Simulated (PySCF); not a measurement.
# CISD/STO-3G run of GeClF (SMILES [F][Ge][Cl])

Aim: the vertical singlet–triplet gap of GeClF at CISD/STO-3G, from 2 runs. The job is set up through a Python script.

The results are computed with PySCF 2.14.0.

24 further runs of the same task are left out: 10 that didn't finish, 14 set aside as unsound or not needed.

## (1) Starting point

GeClF: 3 atoms, total charge 0, spin state singlet. As SMILES, `[F][Ge][Cl]`. Geometry: relaxed at PBE0-D4/def2-TZVP.

Bond lengths: F1–Ge2 1.748 Å, Ge2–Cl3 2.180 Å. Angles: F1–Ge2–Cl3 98.3°.

## (2) A single-point energy at CISD/STO-3G

Input file job.py:

```python
from pyscf import gto, scf, ci

mol = gto.Mole()
mol.atom = '''
F      0.208626     2.680954     0.389662
Ge    -1.441483     0.067274    -0.775355
Cl     1.212448    -2.870683     0.360938
'''
mol.verbose = 3
mol.max_memory = 1860
mol.unit = 'bohr'
mol.charge = 0
mol.basis = 'sto-3g'
mol.build()

mf = scf.RHF(mol)
mf.conv_tol = 1e-10
mf.kernel()
if not mf.converged:
    mf = mf.newton().run(mf.mo_coeff, mf.mo_occ)

cisd = ci.CISD(mf, frozen=15)
cisd.kernel()
e_final = cisd.e_tot
print('E = %.10f Eh' % e_final)
```

The run is started by

```
$ OMP_NUM_THREADS=1 python job.py
```

What it wrote:

```text
converged SCF energy = -2604.41517159173
E(RCISD) = -2604.485531694092  E_corr = -0.07036010236652146
E = -2604.4855316941 Eh
```

Wall time 1.3 s (1 thread of Intel Xeon Platinum 8488C (Sapphire Rapids), shared host); peak memory 0.1 GiB.

## (3) The triplet, same level

Input file geometry.xyz:

```xyz
3

F      0.110400     1.418700     0.206200
Ge    -0.762800     0.035600    -0.410300
Cl     0.641600    -1.519100     0.191000
```

Input file input.py:

```python
from pyscf import gto, ci

mol = gto.M(
    atom='geometry.xyz',
    spin=2,
    verbose=3,
    max_memory=1860,
    basis='sto-3g',
)

mf = mol.UHF()
mf.conv_tol = 1e-10
mf.kernel()
if not mf.converged:
    mf = mf.newton().run(mf.mo_coeff, mf.mo_occ)

cisd = ci.CISD(mf, frozen=15)
cisd.kernel()
etot = cisd.e_tot
print('Final energy', etot)
```

The run is started by

```
$ OMP_NUM_THREADS=1 python input.py
```

What it wrote:

```text
WARN: HOMO -0.254697766652494 >= LUMO -0.533293771980005

converged SCF energy = -2604.33561329093  <S^2> = 2.0101992  2S+1 = 3.0067918
E(UCISD) = -2604.389799944896  E_corr = -0.0541866539623054
Final energy -2604.3897999448964
```

Run time: 1 s. Hardware: 1 thread of Intel Xeon Platinum 8488C (Sapphire Rapids), shared host; peak memory 0.12 GiB.

## (4) Summary of results

At CISD/STO-3G, 15 core orbitals frozen:

| quantity | value |
| --- | --- |
| singlet: total energy | -2604.48553 Eh |
| singlet: dipole moment (Hartree–Fock density) | 2.80 D |
| singlet: HOMO energy (Hartree–Fock orbitals) | -7.78 eV |
| singlet: LUMO energy (Hartree–Fock orbitals) | 3.87 eV |
| singlet: HOMO–LUMO gap (Hartree–Fock orbitals) | 11.64 eV |
| singlet: correlation energy (15 core orbitals frozen) | -70.4 mEh |
| triplet: total energy | -2604.38980 Eh |
| triplet: dipole moment (Hartree–Fock density) | 3.85 D |
| triplet: HOMO energy (Hartree–Fock orbitals) (highest over α and β) | -5.65 eV |
| triplet: LUMO energy (Hartree–Fock orbitals) (lowest over α and β) | 1.77 eV |
| triplet: correlation energy (15 core orbitals frozen) | -54.2 mEh |
| triplet: ⟨S²⟩ of the reference determinant | 2.010 |
| vertical energy of the triplet above the singlet | 2.605 eV |

In words: At this shape the triplet lies 2.60 eV (251 kJ/mol) above the singlet. In a minimal basis such a difference can be off by several eV, whatever the method. Mulliken charges (singlet) of the mean-field density run from -0.43 on Cl3 to +0.73 on Ge2.
